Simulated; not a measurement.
**Lu2Pt: one candidate of a structure search**

The task: take a trial cell of Lu2Pt to zero force and stress.

Computed with an electronic-structure code (DFT PBE, scalar-relativistic, plane waves, PAW, unless a step's input says otherwise).

## (1) The system as given

The structure is cubic, space group Fm-3m (No. 225). The conventional cell has a = 6.479 Å, b = 6.479 Å, c = 6.479 Å, α = 90.00°, β = 90.00°, γ = 90.00°. Lu (site symmetry -43m) is surrounded by 4 Pt at 2.81 Å. Pt (site symmetry m-3m) is surrounded by 8 Lu at 2.81 Å.

Coordinates:

```
Lu Pt
1.0
     0.00000    3.23956    3.23956
     3.23956    0.00000    3.23956
     3.23956    3.23956    0.00000
Lu Pt
2 1
Direct
  0.25000 0.25000 0.25000
  0.75000 0.75000 0.75000
  0.00000 0.00000 0.00000
```

A structure generator made this guess: species swapped into a database cell of Na2S (Fm-3m, No. 225), with Lu on the Na sites and Pt on the S sites. The dimensions are guesses.

## (2) The guess as it stands, on a coarse mesh

File input.yaml:

```yaml
crystal:
  lattice:
    - [0.0, 3.2395558, 3.2395558]
    - [3.2395558, 0.0, 3.2395558]
    - [3.2395558, 3.2395558, 0.0]
  atoms:
    - { symbol: Lu, position: [0.25, 0.25, 0.25] }
    - { symbol: Lu, position: [0.75, 0.75, 0.75] }
    - { symbol: Pt, position: [0.0, 0.0, 0.0] }
basis:
  ecutwfc: 420
kpoints:
  mp_grid: { grid: [4, 4, 4] }
hamiltonian:
  xc: pbe
scf:
  occupations: { method: gaussian, width: 0.1 }
  lower_state_search: "off"
output:
  forces: true
  stress: true
  eigenvalues: true
```

Started as:

```bash
$ dft run input.yaml --threads 1 --pin off --max-ram 2048MiB --backend cpu --events-out ev --progress --plain --runs-dir out
```

Output (excerpt; [...] marks lines left out):

```text
Warning: RAYON_NUM_THREADS=1 ignored (pool sized by the plan → 1); use --threads N
[...]
Pseudopotentials: kind: paw
Pseudopotential: Lu, paw, valence charge 25, recommended cutoff 420 eV (normal), Lu.paw
Pseudopotential: Pt, paw, valence charge 18, recommended cutoff 420 eV (normal), Pt.paw
Functional definition: PBE
[...]
Crystal: 3 atoms, lattice volume = 67.996 Å³
Basis set: ecut = 420 eV, 1363 PW (Γ), exchange–correlation on 64×64×64 points (8 copies of the dense FFT grid, shifted against one another)
Bands: 41, of which v1, the nominal top of the filled ones, is band 34 counted from 1 (33 counted from 0)
Symmetry: 48 space group operations
Space group: Fm-3m (ITA 225), of the structure as read, at distance tolerance 4.1e-5 Å
k-points: 8 of 64
[...]
SCF iter   1: F=—  HF=-41990.222188 eV  |F-HF|=—  |Δ(HF+E_count)|=         —  Δρ=5.02e-3  dr2=1.77e-2  ethr=1.77e-3  ⟨swp⟩=6.1  Hψ=1488  notcnv=0
[...]
SCF iter   7: F=-41990.218617 eV  HF=-41990.218617 eV  |F-HF|=3.96e-8  |Δ(HF+E_count)|=   1.24e-7  Δρ=5.71e-6  dr2=3.16e-8  ethr=1.47e-10  ⟨swp⟩=9.6  Hψ=1894  notcnv=0
[...]
SCF converged after 7 iterations
Free energy (F): -41990.218617 eV
[...]
E sigma→0 (E₀):  -41990.213219 eV
Entropy (-TS):   -0.010797 eV (-3.599 meV/atom)
Fermi energy:    17.284395 eV
[...]
--- Forces (eV/Å), atoms counted from 1 ---
  atom   1  Lu     0.00000000     0.00000000     0.00000000
  atom   2  Lu     0.00000000    -0.00000000     0.00000000
  atom   3  Pt    -0.00000000     0.00000000     0.00000000
[...]
--- Stress (GPa, compression-positive) ---
       13.855313      -0.000000      -0.000000
       -0.000000      13.855313      -0.000000
       -0.000000      -0.000000      13.855313
  P = ⅓ Tr σ = 13.8553 GPa (138.553 kbar)
--- Band table (eV; the first three rows and the last of 8) ---
[...]
```

It took 0.95 s on 1 thread of Intel Xeon 6975P-C (Granite Rapids), shared host; peak memory 0.36 GiB.

The probe gives pressure 13.9 GPa, largest force 0.00 eV/Å, gap on this mesh none (metal). A guess like this is first relaxed loosely on the coarse mesh.

## (3) Coarse relaxation

input.yaml: that of step 2 with these lines changed.

```diff
@@ -22 +22,6 @@
   eigenvalues: true
+relax:
+  adjacent_minimum: "off"
+  f_tol: 0.04
+  max_steps: 70
+  cell: { stress_tol: 0.4 }
```

Started as:

```bash
$ dft run input.yaml --threads 1 --pin off --max-ram 2048MiB --backend cpu --events-out ev --progress --plain --runs-dir out
```

Output:

```text
Warning: RAYON_NUM_THREADS=1 ignored (pool sized by the plan → 1); use --threads N
Engine: dft, x86_64-unknown-linux-gnu
[... 4 set-up lines as earlier in the session ...]
  parameter kappa = 0.804
  parameter beta = 0.06672455060314922
  exchange = pbe_x(kappa = kappa, mu = beta*pi^2/3)
  correlation = pbe_c(beta = beta)
Crystal: 3 atoms, lattice volume = 67.996 Å³
Basis set: ecut = 420 eV, 1363 PW (Γ), exchange–correlation on 64×64×64 points (8 copies of the dense FFT grid, shifted against one another)
Bands: 41, of which v1, the nominal top of the filled ones, is band 34 counted from 1 (33 counted from 0)
[... 2 set-up lines as earlier in the session ...]
k-points: 8 of 64
Non-local potential: Lu, projectors of the file, l = 0: 3, l = 1: 2, l = 2: 2, l = 3: 3
Non-local potential: Pt, projectors of the file, l = 0: 3, l = 1: 2, l = 2: 2, l = 3: 1
PAW form: soft (Blöchl's): semilocal exchange-correlation on the pseudo side does not see the compensation charge
PAW one-centre angular grid: Lu, 590 points (default); XC on 64 Gauss nodes
PAW one-centre angular grid: Pt, 590 points (default); XC on 64 Gauss nodes
Initial density: superposition of atomic densities (neutral atoms: chi_scale 0, normalization atom), corrected by the library's trained network
Initial wavefunctions: pseudopotential atomic-orbital guess
Functional: x = pbe(κ = 0.804, μ = 0.2195149727645171), c = pbe(β = 0.06672455060314922)
SCF iter   1: F=—  HF=-41990.222188 eV  |F-HF|=—  |Δ(HF+E_count)|=         —  Δρ=5.02e-3  dr2=1.77e-2  ethr=1.77e-3  ⟨swp⟩=6.1  Hψ=1488  notcnv=0
preconditioner: auto → LDOS  [insulator: Δε(μ)=0.319 eV  Ē_g=11.892 eV  σ=0.100 eV  W_gap=0.69  n_scr=14 (ndim 8)  ℏωp=33.7 eV  f_vac=0.026  D(μ)=2.18/eV (n_scr^D=14)  ε∞_Penn≈9.0  β→1.0]
SCF iter   2: F=—  HF=-41990.228435 eV  |F-HF|=—  |Δ(HF+E_count)|=   6.25e-3  Δρ=7.33e-3  dr2=5.31e-2  ethr=2.60e-5  ⟨swp⟩=3.0  Hψ=938  notcnv=0  defer=7
SCF iter   3: F=—  HF=-41990.218800 eV  |F-HF|=—  |Δ(HF+E_count)|=   9.64e-3  Δρ=1.01e-3  dr2=9.29e-4  ethr=2.60e-5  ⟨swp⟩=2.0  Hψ=611  notcnv=0  defer=7
SCF iter   4: F=—  HF=-41990.218616 eV  |F-HF|=—  |Δ(HF+E_count)|=   1.84e-4  Δρ=1.02e-4  dr2=6.29e-6  ethr=1.37e-6  ⟨swp⟩=2.9  Hψ=682  notcnv=0  defer=7
SCF iter   5: F=—  HF=-41990.218620 eV  |F-HF|=—  |Δ(HF+E_count)|=   4.39e-6  Δρ=6.75e-5  dr2=1.91e-6  ethr=9.26e-9  ⟨swp⟩=3.1  Hψ=830  notcnv=0  defer=7
SCF iter   6: F=—  HF=-41990.218617 eV  |F-HF|=—  |Δ(HF+E_count)|=   2.57e-6  Δρ=2.32e-5  dr2=2.85e-7  ethr=2.81e-9  ⟨swp⟩=3.0  Hψ=710  notcnv=0  defer=7
SCF iter   7: F=-41990.218617 eV  HF=-41990.218617 eV  |F-HF|=3.95e-8  |Δ(HF+E_count)|=   1.23e-7  Δρ=5.70e-6  dr2=3.15e-8  ethr=1.47e-10  ⟨swp⟩=11.8  Hψ=1999  notcnv=0
SCF 1 converged in 7 iterations: F = -41990.218617 eV  dr2 = 3.15e-8
relax step   1: F+E_penalty+E_count = -41990.21861716 eV  Δ(F+E_penalty+E_count) = +0.000e0 eV  max|allowed force component| = 7.401e-17 eV/Å  Δτ_max = 0.0000 Å  P = +13.855 GPa  Ω = 67.996 Å³  (7 SCF iters, dr2 threshold 1.00e-7 eV, accepted)
Crystal: 3 atoms, lattice volume = 78.513 Å³
Basis set: ecut = 420 eV, 1471 PW (Γ), exchange–correlation on 64×64×64 points (8 copies of the dense FFT grid, shifted against one another)
Initial density: handed on by an earlier stage of this run
Initial wavefunctions: those handed on with the density
iter 1 solved again at ethr=1.69e-3 eV; its pass at ethr=3.10e-3 eV (dr2=1.15e0 eV) is discarded
SCF iter   1: F=—  HF=-41990.787417 eV  |F-HF|=—  |Δ(HF+E_count)|=         —  Δρ=2.65e-2  dr2=1.16e0  ethr=1.69e-3  ⟨swp⟩=1.8  Hψ=2411  notcnv=0
preconditioner: auto → LDOS  [insulator: Δε(μ)=0.388 eV  Ē_g=11.680 eV  σ=0.100 eV  W_gap=0.69  n_scr=26 (ndim 8)  ℏωp=31.4 eV  f_vac=0.055  D(μ)=2.14/eV (n_scr^D=14)  ε∞_Penn≈8.2  β→1.0]
SCF iter   2: F=—  HF=-41991.342699 eV  |F-HF|=—  |Δ(HF+E_count)|=   5.55e-1  Δρ=6.29e-2  dr2=5.12e0  ethr=1.69e-3  ⟨swp⟩=4.2  Hψ=865  notcnv=0  recentre
SCF iter   3: F=—  HF=-41990.574872 eV  |F-HF|=—  |Δ(HF+E_count)|=   7.68e-1  Δρ=5.58e-3  dr2=6.00e-2  ethr=1.69e-3  ⟨swp⟩=3.9  Hψ=874  notcnv=0  defer=10
SCF iter   4: F=—  HF=-41990.561800 eV  |F-HF|=—  |Δ(HF+E_count)|=   1.31e-2  Δρ=1.31e-3  dr2=9.94e-4  ethr=8.82e-5  ⟨swp⟩=2.6  Hψ=728  notcnv=0  defer=11
SCF iter   5: F=—  HF=-41990.562033 eV  |F-HF|=—  |Δ(HF+E_count)|=   2.33e-4  Δρ=7.71e-4  dr2=3.90e-4  ethr=1.46e-6  ⟨swp⟩=3.1  Hψ=837  notcnv=0  defer=11
SCF iter   6: F=—  HF=-41990.561702 eV  |F-HF|=—  |Δ(HF+E_count)|=   3.31e-4  Δρ=2.47e-4  dr2=8.12e-5  ethr=5.73e-7  ⟨swp⟩=3.0  Hψ=788  notcnv=0  defer=11
SCF iter   7: F=—  HF=-41990.561665 eV  |F-HF|=—  |Δ(HF+E_count)|=   3.73e-5  Δρ=7.55e-5  dr2=7.62e-6  ethr=1.19e-7  ⟨swp⟩=3.6  Hψ=860  notcnv=0  defer=11
SCF iter   8: F=—  HF=-41990.561664 eV  |F-HF|=—  |Δ(HF+E_count)|=   1.35e-6  Δρ=1.82e-5  dr2=3.55e-7  ethr=1.12e-8  ⟨swp⟩=3.5  Hψ=774  notcnv=0  defer=11
SCF iter   9: F=-41990.561664 eV  HF=-41990.561664 eV  |F-HF|=1.10e-9  |Δ(HF+E_count)|=   8.14e-8  Δρ=2.49e-6  dr2=2.56e-9  ethr=4.41e-10  ⟨swp⟩=14.5  Hψ=2072  notcnv=0
SCF 2 converged in 9 iterations: F = -41990.561664 eV  dr2 = 2.56e-9
relax step   2: F+E_penalty+E_count = -41990.56166367 eV  Δ(F+E_penalty+E_count) = -3.430e-1 eV  max|allowed force component| = 5.069e-17 eV/Å  Δτ_max = 0.0000 Å  P = -1.468 GPa  Ω = 78.513 Å³  energy of the carried Pulay correction = -4.209e-3 eV  (9 SCF iters, dr2 threshold 3.00e-7 eV, accepted)
Crystal: 3 atoms, lattice volume = 77.368 Å³
Basis set: ecut = 420 eV, 1459 PW (Γ), exchange–correlation on 64×64×64 points (8 copies of the dense FFT grid, shifted against one another)
iter 1 solved again at ethr=2.25e-5 eV; its pass at ethr=3.10e-3 eV (dr2=1.53e-2 eV) is discarded
SCF iter   1: F=—  HF=-41990.570629 eV  |F-HF|=—  |Δ(HF+E_count)|=         —  Δρ=2.86e-3  dr2=1.30e-2  ethr=2.25e-5  ⟨swp⟩=3.2  Hψ=2022  notcnv=0
preconditioner: auto → LDOS  [insulator: Δε(μ)=0.424 eV  Ē_g=11.721 eV  σ=0.100 eV  W_gap=0.68  n_scr=26 (ndim 8)  ℏωp=31.6 eV  f_vac=0.045  D(μ)=2.10/eV (n_scr^D=14)  ε∞_Penn≈8.3  β→1.0]
SCF iter   2: F=—  HF=-41990.579102 eV  |F-HF|=—  |Δ(HF+E_count)|=   8.47e-3  Δρ=7.07e-3  dr2=6.14e-2  ethr=1.92e-5  ⟨swp⟩=2.8  Hψ=841  notcnv=0  recentre
SCF iter   3: F=—  HF=-41990.568446 eV  |F-HF|=—  |Δ(HF+E_count)|=   1.07e-2  Δρ=3.21e-4  dr2=1.64e-4  ethr=1.92e-5  ⟨swp⟩=2.4  Hψ=720  notcnv=0  defer=1
SCF iter   4: F=—  HF=-41990.568394 eV  |F-HF|=—  |Δ(HF+E_count)|=   5.20e-5  Δρ=1.47e-4  dr2=1.02e-5  ethr=2.42e-7  ⟨swp⟩=3.1  Hψ=813  notcnv=0  defer=1
SCF iter   5: F=—  HF=-41990.568381 eV  |F-HF|=—  |Δ(HF+E_count)|=   1.34e-5  Δρ=7.86e-5  dr2=5.48e-6  ethr=1.50e-8  ⟨swp⟩=3.6  Hψ=860  notcnv=0  defer=1
SCF iter   6: F=—  HF=-41990.568380 eV  |F-HF|=—  |Δ(HF+E_count)|=   9.41e-7  Δρ=2.96e-5  dr2=6.60e-7  ethr=8.06e-9  ⟨swp⟩=3.5  Hψ=818  notcnv=0  defer=1
SCF iter   7: F=-41990.568380 eV  HF=-41990.568380 eV  |F-HF|=1.91e-8  |Δ(HF+E_count)|=   5.52e-8  Δρ=6.14e-6  dr2=1.94e-8  ethr=4.41e-10  ⟨swp⟩=12.4  Hψ=2090  notcnv=0
SCF 3 converged in 7 iterations: F = -41990.568380 eV  dr2 = 1.94e-8
relax step   3: F+E_penalty+E_count = -41990.56838021 eV  Δ(F+E_penalty+E_count) = -6.717e-3 eV  max|allowed force component| = 4.626e-17 eV/Å  Δτ_max = 0.0000 Å  P = -0.276 GPa  Ω = 77.368 Å³  energy of the carried Pulay correction = -3.780e-3 eV  (7 SCF iters, dr2 threshold 3.00e-7 eV, accepted)
Initial wavefunctions: pseudopotential atomic-orbital guess (no wavefunctions were taken with the density)
iter 1 solved again at ethr=1.56e-8 eV; its pass at ethr=3.10e-3 eV (dr2=1.06e-5 eV) is discarded
SCF iter   1: F=—  HF=-41990.572716 eV  |F-HF|=—  |Δ(HF+E_count)|=         —  Δρ=2.90e-4  dr2=6.28e-6  ethr=1.56e-8  ⟨swp⟩=5.4  Hψ=2978  notcnv=0
preconditioner: auto → LDOS  [insulator: Δε(μ)=0.421 eV  Ē_g=11.716 eV  σ=0.100 eV  W_gap=0.68  n_scr=26 (ndim 8)  ℏωp=31.6 eV  f_vac=0.046  D(μ)=2.09/eV (n_scr^D=14)  ε∞_Penn≈8.3  β→1.0]
SCF iter   2: F=—  HF=-41990.572923 eV  |F-HF|=—  |Δ(HF+E_count)|=   2.07e-4  Δρ=2.05e-4  dr2=2.13e-5  ethr=9.23e-9  ⟨swp⟩=3.9  Hψ=823  notcnv=0
SCF iter   3: F=—  HF=-41990.572881 eV  |F-HF|=—  |Δ(HF+E_count)|=   4.21e-5  Δρ=6.22e-5  dr2=2.11e-6  ethr=9.23e-9  ⟨swp⟩=3.8  Hψ=854  notcnv=0
SCF iter   4: F=—  HF=-41990.572879 eV  |F-HF|=—  |Δ(HF+E_count)|=   1.13e-6  Δρ=1.48e-5  dr2=2.36e-7  ethr=3.10e-9  ⟨swp⟩=3.0  Hψ=721  notcnv=0
SCF iter   5: F=—  HF=-41990.572879 eV  |F-HF|=—  |Δ(HF+E_count)|=   2.69e-8  Δρ=1.45e-5  dr2=2.57e-7  ethr=3.47e-10  ⟨swp⟩=2.1  Hψ=624  notcnv=0
SCF iter   6: F=—  HF=-41990.572879 eV  |F-HF|=—  |Δ(HF+E_count)|=   3.52e-8  Δρ=7.26e-6  dr2=6.35e-8  ethr=3.47e-10  ⟨swp⟩=2.0  Hψ=402  notcnv=0
SCF iter   7: F=-41990.572879 eV  HF=-41990.572879 eV  |F-HF|=1.64e-9  |Δ(HF+E_count)|=   9.15e-9  Δρ=1.12e-6  dr2=1.59e-9  ethr=2.82e-12  ⟨swp⟩=7.4  Hψ=2296  notcnv=0
SCF 4 converged in 7 iterations: F = -41990.572879 eV  dr2 = 1.59e-9
relax step   4: F+E_penalty+E_count = -41990.57287945 eV  Δ(F+E_penalty+E_count) = -4.499e-3 eV  max|allowed force component| = 1.985e-17 eV/Å  Δτ_max = 0.0000 Å  P = -0.247 GPa  Ω = 77.368 Å³  stress off target by 2.47e-1 GPa  SCF on the basis re-selected at this cell (its energy is not comparable with the rows above)  (7 SCF iters)
basis re-selected at this cell: Δ(F+E_penalty+E_count) = -4.499e-3 eV, ΔP = +0.029 GPa vs the last step (what re-selecting the basis moved, of the pressure what is left beyond the Pulay correction that the steps carried, after the strain that the cell walked since its last selection, with what the two solves' SCF thresholds leave and, on support functions, any second-order correction that the steps lacked; it is no measure of the basis error at this ecutwfc). This SCF's stress stands 2.47e-1 GPa from its target on what of the cell is left free (relax.cell.stress_tol is 4.00e-1 GPa) and its largest allowed force component is 1.99e-17 eV/Å (relax.f_tol is 4.00e-2 eV/Å): within both
SCF converged after 7 iterations
Free energy (F): -41990.572879 eV
Harris-Foulkes:  -41990.572879 eV  (|F-HF|=1.64e-9)
Internal energy: -41990.562435 eV  (E = F + TS)
E sigma→0 (E₀):  -41990.567657 eV
Entropy (-TS):   -0.010444 eV (-3.481 meV/atom)
Fermi energy:    14.920073 eV
--- Per-component energies (eV) ---
  E_band       = -254.327918
  E_kinetic    = 1472.911839
  E_local      = -15818.032741  (includes V_loc(G=0)·N_el)
  E_nonlocal   = 1351.799858
  E_hartree    = 6572.296665
  E_xc         = -698.650155
  E_vxc        = -819.972825  (∫ρ·V_xc dr)
  E_paw        = -24202.969223  (= ΣΔE_a)
  E_vpaw       = 414.373491  (= ΣTr[D̂ρ^β])
  E_aug_tail   = 0.000271  (compensation charges beyond the density's cutoff)
  E_ewald      = -10667.918949
  E_smearing   = -0.010444  (= −TS)
  E_closure    = 0.000000  (closes the sum)
  Σ components = -41990.572879   (vs F -41990.572879, Δ=0.00e0)
--- Forces (eV/Å), atoms counted from 1 ---
  atom   1  Lu     0.00000000     0.00000000     0.00000000
  atom   2  Lu    -0.00000000    -0.00000000    -0.00000000
  atom   3  Pt    -0.00000000     0.00000000    -0.00000000
  max |Σ_I F_I| component: 1.16e-17 eV/Å
--- Stress (GPa, compression-positive) ---
       -0.246589       0.000000       0.000000
        0.000000      -0.246589       0.000000
        0.000000      -0.000000      -0.246589
  P = ⅓ Tr σ = -0.2466 GPa (-2.466 kbar)
--- Band table (eV; the first three rows and the last of 8) ---
  k-point 0: bands = ["-83.9388", "-41.5973", "-41.5581", "-38.1298", "-38.1298", "-38.1298", "-12.4013", "-12.4013", "-12.4013", "-12.1416", "-12.1416", "-12.1416", "7.7977", "9.6600", "9.6600", "9.6600", "9.6650", "9.6650", "9.6650", "9.6679", "9.6804", "9.6804", "9.6804", "9.7057", "9.7077", "9.7077", "9.7077", "10.9252", "10.9252", "11.2971", "11.2971", "11.2971", "14.0335", "14.0335", "14.0335", "16.3010", "16.3010", "19.1559", "20.3418", "20.3418", "20.3418"]
  k-point 1: bands = ["-83.9388", "-41.5921", "-41.5639", "-38.1299", "-38.1299", "-38.1290", "-12.3659", "-12.3646", "-12.3646", "-12.1919", "-12.1812", "-12.1812", "8.5650", "9.6321", "9.6420", "9.6420", "9.6629", "9.6629", "9.6668", "9.6714", "9.6739", "9.6739", "9.6896", "9.6904", "9.6932", "9.6932", "9.7017", "11.0858", "11.0858", "11.1527", "11.2562", "11.2562", "13.2572", "14.5319", "14.5319", "16.4398", "16.4398", "18.3707", "19.0546", "19.0546", "19.5549"]
  k-point 2: bands = ["-83.9388", "-41.5789", "-41.5777", "-38.1299", "-38.1299", "-38.1282", "-12.2921", "-12.2802", "-12.2779", "-12.2779", "-12.2707", "-12.2707", "9.4758", "9.6160", "9.6217", "9.6217", "9.6637", "9.6659", "9.6659", "9.6703", "9.6703", "9.6771", "9.6771", "9.6853", "9.6880", "9.6883", "9.9901", "11.1642", "11.1642", "11.1990", "11.3118", "11.3118", "11.9718", "15.1589", "15.1589", "16.8686", "17.1736", "17.1736", "17.4541", "17.4541", "18.4277"]
  k-point 7: bands = ["-83.9388", "-41.5784", "-41.5784", "-38.1300", "-38.1288", "-38.1288", "-12.4623", "-12.4486", "-12.2757", "-12.2757", "-12.1053", "-12.0999", "9.5941", "9.5941", "9.5949", "9.6070", "9.6137", "9.6445", "9.6505", "9.6703", "9.6703", "9.6943", "9.6943", "9.6967", "9.7151", "9.7180", "10.7127", "10.7127", "10.8768", "10.9873", "11.2944", "11.5669", "13.4530", "13.4530", "15.1662", "16.2816", "16.2816", "16.3429", "18.0081", "18.5364", "18.5364"]
--- Relaxed structure (3 steps of the walk, 3 accepted, 1 SCFs on fresh bases) ---
  F+E_penalty+E_count = -41990.57287945 eV   max|allowed force component| = 1.985e-17 eV/Å   (the final SCF, on the basis selected at the relaxed cell)
  cell:  # Å, volume = 77.3675 Å³
    - [-2.140056253816148e-33, 3.3820201880411616, 3.3820201880411616]
    - [3.3820201880411616, -6.655829717969865e-34, 3.3820201880411616]
    - [3.3820201880411616, 3.3820201880411616, -1.2770276157444573e-33]
  atoms:
    - { symbol: Lu, position: [0.25, 0.25, 0.25] }
    - { symbol: Lu, position: [0.75, 0.75, 0.75] }
    - { symbol: Pt, position: [-5.606699618192189e-35, 6.572382104349205e-35, -2.4737792131190604e-34] }
```

Run time: 4.6 s. Hardware: 1 thread of Intel Xeon 6975P-C (Granite Rapids), shared host; peak memory 0.41 GiB.

The steps of the relaxation:

| step | energy from step 1 (eV/cell) | largest force component (eV/Å) | pressure (GPa) | volume (Å³) |
| --- | --- | --- | --- | --- |
| 1 | 0.0000 | 0.0000 | 13.86 | 68.00 |
| 2 | -0.3430 | 0.0000 | -1.47 | 78.51 |
| 3 | -0.3498 | 0.0000 | -0.28 | 77.37 |
| 4 | -0.3543 | 0.0000 | -0.25 | 77.37 |

Step 1 is the start. Step 4 repeats the geometry before it on a plane-wave basis chosen anew for that cell, so its energy need not be comparable with the rows above.

Lengths and angles in the start's conventional setting:

|  | before | after | change |
| --- | --- | --- | --- |
| a (Å) | 6.479 | 6.764 | +4.4 % |
| b (Å) | 6.479 | 6.764 | +4.4 % |
| c (Å) | 6.479 | 6.764 | +4.4 % |
| volume (Å³/atom) | 22.67 | 25.79 | +13.8 % |
| shortest distance (Å) | 2.806 | 2.929 | +4.4 % |
| space group (0.01 Å) | Fm-3m | Fm-3m | same |

The run keeps the 48 symmetry operations of the start, so it could not have lowered the symmetry.

(Continued in part 2 of 2.)
